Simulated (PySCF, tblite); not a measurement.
**C6H14B2O: geometry, infrared bands and NMR shifts**

What infrared bands and NMR shifts should C6H14B2O (`BC[C@@H]1[C@@H](B)[C@@H]1OCC`) show?

Computed with tblite 0.8.0 and PySCF 2.14.0, with density-fitted response routines of our own, on a single molecule in the gas phase. Atoms count from 0, in the outputs and in this text.

## Step 1: Starting geometry

23 atoms, charge 0, multiplicity 1; geometry from: force field or distance geometry start.

Bonds of the start (Å): B0–C1 1.59, C1–C2 1.48, C2–C3 1.51, C3–B4 1.58, C3–C5 1.54, C5–O6 1.39, O6–C7 1.40, C7–C8 1.52, C5–C2 1.53, B0–H9 1.17, B0–H10 1.20, C1–H11 1.12, C1–H12 1.11, C2–H13 1.10, C3–H14 1.10, B4–H15 1.18, B4–H16 1.18, C5–H17 1.11, C7–H18 1.09, C7–H19 1.11, C8–H20 1.10, C8–H21 1.12, C8–H22 1.11.

## Step 2: Optimising the geometry with GFN2-xTB

The job: settings as JSON, then the geometry in Å.

```
{"job": {"kind": "relax", "xc": "GFN2-xTB", "basis": "xTB"}, "charge": 0, "multiplicity": 1}
B      2.275700    -2.207000    -0.667900
C      1.493300    -1.342400     0.412300
C      1.486900     0.090800     0.042200
C      0.807500     1.132900     0.895800
B      1.229700     2.643500     0.731400
C      0.104300     0.596700    -0.359300
O     -1.028300    -0.129800    -0.014400
C     -2.036800     0.254700    -0.903800
C     -3.257200    -0.560900    -0.506600
H      3.434200    -2.112200    -0.802000
H      1.822300    -3.300300    -0.890300
H      1.868300    -1.527400     1.454600
H      0.448700    -1.721600     0.419600
H      2.394100     0.463200    -0.450000
H      0.353200     0.857100     1.862800
H      1.474100     3.071700    -0.338700
H      1.577800     3.303200     1.649500
H      0.039400     1.299200    -1.212400
H     -1.698000     0.047800    -1.920700
H     -2.214500     1.341400    -0.810300
H     -3.356500    -1.367200    -1.243200
H     -4.146900     0.125600    -0.503900
H     -3.075800    -0.931900     0.524500
```

The run is started by

```console
$ OMP_NUM_THREADS=1 python probes_run.py task.json out
```

One launch serves the whole session: the jobs run in the order shown.

The program printed:

```text
step      E/eV     max force
  0    -719.25125    2.125
  1    -719.54493    1.549
  2    -719.74553    0.944
  3    -719.82123    0.557
  4    -719.88611    0.454
  5    -719.91011    0.306
  6    -719.93294    0.298
  7    -719.95241    0.335
  8    -719.97619    0.404
  9    -719.99809    0.376
 10    -720.01803    0.267
 11    -720.03327    0.241
 12    -720.04518    0.267
 13    -720.05615    0.280
 14    -720.06620    0.209
 15    -720.07556    0.226
 16    -720.08481    0.226
 17    -720.09284    0.197
 18    -720.09954    0.230
 19    -720.10607    0.239
 20    -720.11373    0.222
 21    -720.12275    0.265
 22    -720.13166    0.221
 23    -720.13887    0.251
 24    -720.14524    0.218
 25    -720.15237    0.243
 26    -720.16036    0.246
 27    -720.16816    0.181
 28    -720.17483    0.174
 29    -720.18080    0.186
 30    -720.18711    0.174
 31    -720.19374    0.223
 32    -720.19970    0.187
 33    -720.20512    0.182
 34    -720.21077    0.194
 35    -720.21586    0.253
 36    -720.22304    0.249
 37    -720.22964    0.176
 38    -720.23743    0.184
 39    -720.24085    0.152
 40    -720.24655    0.137
 41    -720.24945    0.120
 42    -720.25220    0.158
 43    -720.25550    0.155
 44    -720.25932    0.139
 45    -720.26232    0.125
 46    -720.26526    0.163
 47    -720.26918    0.218
 48    -720.27494    0.220
 49    -720.28126    0.155
 50    -720.28587    0.158
 51    -720.28879    0.173
 52    -720.29228    0.170
 53    -720.29569    0.127
 54    -720.29867    0.125
 55    -720.30108    0.111
 56    -720.30360    0.085
 57    -720.30527    0.084
 58    -720.30658    0.080
 59    -720.30762    0.075
 60    -720.30840    0.067
 61    -720.30910    0.064
 62    -720.30995    0.077
 63    -720.31127    0.102
 64    -720.31252    0.089
 65    -720.31353    0.074
 66    -720.31420    0.059
 67    -720.31488    0.059
 68    -720.31573    0.084
 69    -720.31668    0.076
 70    -720.31760    0.065
 71    -720.31849    0.064
 72    -720.31949    0.075
 73    -720.32058    0.093
 74    -720.32154    0.088
 75    -720.32229    0.067
 76    -720.32307    0.071
 77    -720.32410    0.078
 78    -720.32538    0.131
 79    -720.32675    0.130
 80    -720.32838    0.110
 81    -720.33029    0.081
 82    -720.33148    0.078
 83    -720.33278    0.073
 84    -720.33370    0.074
 85    -720.33436    0.066
 86    -720.33524    0.055
 87    -720.33585    0.047
 88    -720.33635    0.038
 89    -720.33661    0.047
 90    -720.33685    0.035
 91    -720.33708    0.036
 92    -720.33728    0.029
 93    -720.33750    0.041
 94    -720.33777    0.052
 95    -720.33813    0.042
 96    -720.33851    0.042
 97    -720.33880    0.039
 98    -720.33905    0.045
 99    -720.33926    0.045
100    -720.33953    0.044
101    -720.33984    0.036
102    -720.34017    0.041
103    -720.34045    0.034
104    -720.34069    0.034
105    -720.34091    0.034
106    -720.34117    0.032
107    -720.34142    0.041
108    -720.34162    0.043
109    -720.34179    0.041
110    -720.34199    0.025
111    -720.34214    0.026
112    -720.34224    0.022
113    -720.34231    0.023
114    -720.34239    0.025
115    -720.34250    0.025
116    -720.34264    0.029
117    -720.34279    0.026
118    -720.34292    0.022
119    -720.34305    0.021
120    -720.34318    0.024
121    -720.34330    0.024
122    -720.34341    0.018
123    -720.34350    0.019
124    -720.34359    0.022
125    -720.34369    0.023
126    -720.34381    0.025
127    -720.34394    0.026
128    -720.34409    0.026
129    -720.34427    0.027
130    -720.34447    0.033
131    -720.34471    0.032
132    -720.34498    0.042
133    -720.34527    0.056
134    -720.34555    0.049
135    -720.34587    0.034
136    -720.34607    0.029
137    -720.34632    0.043
138    -720.34655    0.052
139    -720.34682    0.041
140    -720.34702    0.035
141    -720.34715    0.018
142    -720.34722    0.027
143    -720.34727    0.023
144    -720.34733    0.012
145    -720.34736    0.010
```

Relaxation path: (not every step is listed)

```csv
step,energy from step 0 (eV),largest force (eV/Å)
0,0.0000,2.1247
1,-0.2937,1.5494
2,-0.4943,0.9440
3,-0.5700,0.5568
4,-0.6349,0.4540
5,-0.6589,0.3063
6,-0.6817,0.2976
7,-0.7012,0.3351
8,-0.7249,0.4042
21,-0.8715,0.2653
34,-0.9595,0.1941
47,-1.0179,0.2177
60,-1.0571,0.0666
73,-1.0693,0.0930
86,-1.0840,0.0553
99,-1.0880,0.0454
112,-1.0910,0.0218
125,-1.0924,0.0226
138,-1.0953,0.0516
140,-1.0958,0.0348
141,-1.0959,0.0179
142,-1.0960,0.0269
143,-1.0960,0.0232
144,-1.0961,0.0122
145,-1.0961,0.0100
```

Distances of close pairs at the start and the end, largest changes first:

```csv
bond,before (Å),after (Å),change (Å)
C3–B4,1.577,1.527,-0.050
C2–C5,1.526,1.477,-0.049
C8–H21,1.124,1.086,-0.038
B0–H10,1.204,1.170,-0.035
C1–C2,1.480,1.511,+0.030
C1–H11,1.123,1.097,-0.026
C2–C3,1.509,1.534,+0.025
C8–H22,1.111,1.087,-0.024
```

The next job starts from the end point, and lists it.

## Step 3: Infrared spectrum with GFN2-xTB

The job: settings as JSON, then the geometry in Å.

```
{"job": {"kind": "ir", "xc": "GFN2-xTB", "basis": "xTB"}, "charge": 0, "multiplicity": 1}
B      2.115366    -2.437548    -0.424931
C      1.617615    -1.300642     0.534680
C      1.538962     0.087507    -0.056182
C      0.742601     1.167868     0.686650
B      1.200237     2.622869     0.760713
C      0.277247     0.565389    -0.656496
O     -0.827044    -0.268849    -0.643531
C     -2.060809     0.421712    -0.702465
C     -3.184851    -0.598020    -0.624551
H      2.483841    -2.205515    -1.509099
H      2.132231    -3.537654    -0.028237
H      2.263445    -1.274248     1.420574
H      0.627553    -1.570759     0.913777
H      2.450263     0.426026    -0.533538
H      0.177205     0.752851     1.516610
H      1.818286     3.084198    -0.121162
H      0.922638     3.286148     1.684451
H      0.318869     1.224745    -1.522812
H     -2.122584     0.992578    -1.642375
H     -2.128284     1.136292     0.131790
H     -3.108173    -1.296040    -1.453535
H     -4.146628    -0.094791    -0.665503
H     -3.112740    -1.157133     0.304369
```

The program printed:

```text
mode    cm-1     km/mol
  1      49.2      0.17
  2      59.6      0.04
  3      84.9      3.28
  4      99.8      0.63
  5     135.9      0.90
  6     157.3      6.69
  7     180.4      0.96
  8     205.1      0.83
  9     246.7      0.87
 10     268.9      5.79
 11     320.5      8.95
 12     363.5      0.73
 13     392.0      1.30
 14     481.2      2.91
 15     504.5      3.73
 16     626.1      0.26
 17     767.0     12.49
 18     789.6      6.42
 19     820.7     60.52
 20     836.6      3.19
 21     855.1     11.97
 22     881.0    277.00
 23     910.2     41.42
 24     931.9     32.55
 25     960.9     67.07
 26     977.8     11.73
 27    1017.7     28.66
 28    1068.6     12.03
 29    1081.8     10.86
 30    1089.2     41.71
 31    1107.8      8.00
 32    1129.3     50.88
 33    1132.8     69.47
 34    1151.8     18.29
 35    1173.2     18.97
 36    1195.1     62.25
 37    1215.9     59.12
 38    1242.2     33.48
 39    1250.5      9.93
 40    1253.4     74.83
 41    1302.4     17.52
 42    1316.8     51.22
 43    1342.5      9.32
 44    1399.7     15.50
 45    1420.9     34.75
 46    1441.0     59.09
 47    1475.0      3.23
 48    1493.9      5.56
 49    1495.7      0.26
 50    2623.6    159.32
 51    2642.6    102.60
 52    2653.5    152.75
 53    2678.4    130.35
 54    2844.7     65.46
 55    2879.3     52.83
 56    2918.1     31.19
 57    2950.5     53.54
 58    2964.7     15.68
 59    3020.1     37.46
 60    3046.7     44.88
 61    3048.4     26.68
 62    3049.0     32.05
 63    3053.8     22.46
```

The strongest bands and the atoms that carry them (share of the mass-weighted mode):

```csv
cm⁻¹,km/mol,atoms
881,277.0,"H9 15 %, B0 14 %, C3 13 %, H10 12 %"
961,67.1,"C1 24 %, B0 22 %, H9 16 %"
1133,69.5,"C7 31 %, O6 16 %, H21 11 %, C8 11 %"
1253,74.8,"H11 18 %, H14 14 %, C1 11 %"
2624,159.3,"H15 63 %, H16 33 %"
2643,102.6,"H10 63 %, H9 33 %"
2654,152.8,"H16 59 %, H15 29 %, B4 11 %"
2678,130.3,"H9 59 %, H10 30 %, B0 11 %"
```

## Step 4: Shielding tensors: PBE0/pcSseg-1

Settings changed since step 3:

```diff
@@ -1,2 +1,2 @@
-{"job": {"kind": "ir", "xc": "GFN2-xTB", "basis": "xTB"}, "charge": 0, "multiplicity": 1}
+{"job": {"kind": "nmr", "xc": "PBE0", "basis": "pcSseg-1"}, "charge": 0, "multiplicity": 1}
 B      2.115366    -2.437548    -0.424931
```

With the program's defaults for keys left out, this is: GIAO PBE0/pcSseg-1 NMR shielding, non-relativistic, gas phase.

The program printed:

```text
coarse grid: 18456 points
cycle   1  E = -361.2717124187  dE =  9.656e-01  |g| = 5.991e-01  |ddm| = 4.046e+00
cycle   2  E = -361.2311006380  dE =  4.061e-02  |g| = 7.820e-01  |ddm| = 1.157e+00
cycle   3  E = -361.3493658825  dE = -1.183e-01  |g| = 1.096e-01  |ddm| = 7.275e-01
cycle   4  E = -361.3514993801  dE = -2.133e-03  |g| = 3.886e-02  |ddm| = 1.266e-01
cycle   5  E = -361.3518274030  dE = -3.280e-04  |g| = 1.011e-02  |ddm| = 4.058e-02
cycle   6  E = -361.3518512177  dE = -2.381e-05  |g| = 2.336e-03  |ddm| = 1.145e-02
cycle   7  E = -361.3518524368  dE = -1.219e-06  |g| = 6.174e-04  |ddm| = 2.322e-03
final grid: 176080 points
cycle   8  E = -361.4144816295  dE = -5.893e-05  |g| = 1.275e-02  |ddm| = 4.341e-02
cycle   9  E = -361.4144563266  dE =  2.530e-05  |g| = 1.747e-02  |ddm| = 2.223e-02
cycle  10  E = -361.4145166515  dE = -6.032e-05  |g| = 1.869e-03  |ddm| = 1.286e-02
cycle  11  E = -361.4145174051  dE = -7.536e-07  |g| = 2.630e-04  |ddm| = 1.862e-03
cycle  12  E = -361.4145174196  dE = -1.451e-08  |g| = 1.058e-04  |ddm| = 4.164e-04
cycle  13  E = -361.4145174225  dE = -2.919e-09  |g| = 3.308e-05  |ddm| = 1.429e-04
cycle  14  E = -361.4145174228  dE = -2.580e-10  |g| = 6.261e-06  |ddm| = 3.427e-05
converged SCF energy = -361.4145174228

GIAO shielding tensors (ppm)
atom      isotropic    diamagn.    paramagn.     s11        s22        s33       span
  0 B        8.189     190.953    -182.763    -71.424    -31.137    127.130    198.554
  1 C      150.991     248.993     -98.002    120.302    160.793    171.876     51.574
  2 C      149.316     257.480    -108.164    121.033    154.967    171.948     50.915
  3 C      145.053     257.561    -112.508     80.966    158.655    195.538    114.572
  4 B       19.621     193.683    -174.062    -58.380    -11.035    128.276    186.657
  5 C      111.259     246.531    -135.272     69.130     99.251    165.397     96.267
  6 O      267.548     400.957    -133.409    237.872    256.719    308.052     70.180
  7 C      116.070     245.343    -129.273     83.147     98.104    166.961     83.814
  8 C      169.322     246.929     -77.608    154.208    167.535    186.221     32.013
  9 H       23.544      29.809      -6.265     14.368     27.108     29.155     14.787
 10 H       23.634      28.978      -5.344     15.996     26.802     28.104     12.108
 11 H       29.568      29.307       0.261     24.125     28.376     36.202     12.077
 12 H       29.611      32.173      -2.562     23.221     31.169     34.443     11.222
 13 H       29.370      34.594      -5.225     23.461     26.778     37.871     14.410
 14 H       30.652      35.057      -4.405     26.351     29.893     35.712      9.362
 15 H       24.978      31.160      -6.182     16.745     27.972     30.218     13.473
 16 H       24.023      30.305      -6.281     17.205     27.044     27.821     10.616
 17 H       27.786      33.667      -5.881     22.005     27.379     33.973     11.967
 18 H       28.110      30.593      -2.483     23.816     27.663     32.850      9.034
 19 H       28.324      32.102      -3.778     23.893     28.937     32.142      8.249
 20 H       30.352      29.165       1.187     26.352     28.635     36.069      9.717
 21 H       30.738      26.743       3.995     26.710     27.647     37.856     11.146
 22 H       30.438      30.387       0.051     26.264     29.324     35.724      9.460
```

It took 85 s on 1 thread of Arm Neoverse N1, shared host; peak memory 0.92 GiB.

Shifts follow as δ = σ(reference) − σ, with reference shieldings (ppm) from runs at the same level and on the same kind of geometry: 1H TMS 31.72, 13C TMS 186.9, 17O H2O 336.1, 11B BF3·OEt2 100.1. The references are single molecules in the gas phase, so shifts against H2O, NH3, PH3, H3PO4 or CFCl3 are not on the usual liquid scales and can be off by tens of ppm. Atoms listed in one row are averaged.

```csv
atoms,environment,σ (ppm),δ (ppm),δ scaled to CDCl3
C5,three-membered-ring carbon,111.3,75.7,71.9
C7,sp3 CH2 bonded to O,116.1,70.9,67.2
C3,three-membered-ring carbon,145.1,41.9,39.0
C2,three-membered-ring carbon,149.3,37.6,34.8
C1,sp3 CH2 bonded to B,151.0,35.9,33.2
C8,methyl carbon,169.3,17.6,15.3
"H9, H10",hydrogen on a boron bonded to C,23.59,8.13,–
"H15, H16",hydrogen on a boron bonded to C,24.50,7.22,–
H17,hydrogen on a three-membered-ring carbon,27.79,3.93,3.81
H18,hydrogen on an sp3 CH2 bonded to O,28.11,3.61,3.51
H19,hydrogen on an sp3 CH2 bonded to O,28.32,3.39,3.30
H13,hydrogen on a three-membered-ring carbon,29.37,2.35,2.32
H11,hydrogen on an sp3 CH2 bonded to B,29.57,2.15,2.13
H12,hydrogen on an sp3 CH2 bonded to B,29.61,2.11,2.09
"H20, H21, H22",hydrogen on a methyl carbon,30.51,1.21,1.24
H14,hydrogen on a three-membered-ring carbon,30.65,1.06,1.11
B0,"boron bonded to C, 2 H",8.2,91.9,–
B4,"boron bonded to C, 2 H",19.6,80.4,–
O6,ether oxygen,267.5,68.5,–
```

The scaled column applies a straight-line fit of computed shieldings to shifts measured in CDCl3 (root-mean-square error 0.16 ppm for H, 1.9 ppm for C).

Charges from the same density, by scheme (e):

```csv
atoms,Mulliken,IAO,Hirshfeld,ESP fit
B0,0.22,0.09,0.17,0.43
C1,-0.35,-0.41,-0.14,-0.34
C2,-0.22,-0.10,-0.03,0.12
C3,-0.39,-0.31,-0.13,-0.29
B4,0.22,0.01,0.12,0.27
C5,0.15,0.09,0.04,-0.21
O6,-0.49,-0.38,-0.12,-0.24
C7,0.01,-0.04,0.01,0.35
C8,-0.27,-0.42,-0.12,-0.51
```

Mayer bond orders: B0–C1 1.00, C1–C2 1.02, C2–C3 0.85, C3–B4 1.07, C3–C5 0.85, C5–O6 0.95, O6–C7 0.90, C7–C8 1.07, C5–C2 0.98.

Ring of atoms C2, C3, C5: NICS(0) -38.3, NICS(1) -6.7, NICS(1)zz -18.9 ppm (means of both faces).

The two faces differ (NICS(1)zz -23.6 and -14.2 ppm).

In rings of three or four atoms NICS is ruled by the nearby σ bonds, so it says little on aromaticity.

## Step 5: Results

| quantity | value |
| --- | --- |
| strongest single infrared mode (GFN2-xTB) | 881 cm⁻¹, 277 km/mol |
| zero-point energy (GFN2-xTB) | 117.3 kcal/mol |
| 13C shifts against TMS (PBE0/pcSseg-1) | 75.7, 70.9, 41.9, 37.6, 35.9, 17.6 ppm |
| 1H shifts against TMS (PBE0/pcSseg-1, means over atoms taken as alike) | 8.13, 7.22, 3.93, 3.61, 3.39, 2.35, 2.15, 2.11, 1.21, 1.06 ppm |
| 11B shifts against BF3·OEt2 (PBE0/pcSseg-1) | 91.9, 80.4 ppm |
| 17O shifts against H2O (PBE0/pcSseg-1) | 68.5 ppm |

Relaxing lowered the energy by 1.096 eV in 145 steps; the close pair that moved most is C3–B4, from 1.577 to 1.527 Å. All 63 modes are real, so the xTB geometry is a minimum. The strongest single mode, at 881 cm⁻¹, has its largest shares on H9, B0, C3 and H10 (the list is cut at 4 atoms). Unscaled tight-binding wavenumbers are off by several per cent, some by more. Its intensities can rank the bands wrongly. At PBE0/pcSseg-1: The widest tensor belongs to B0: span 199 ppm, with a paramagnetic part of -183 ppm.
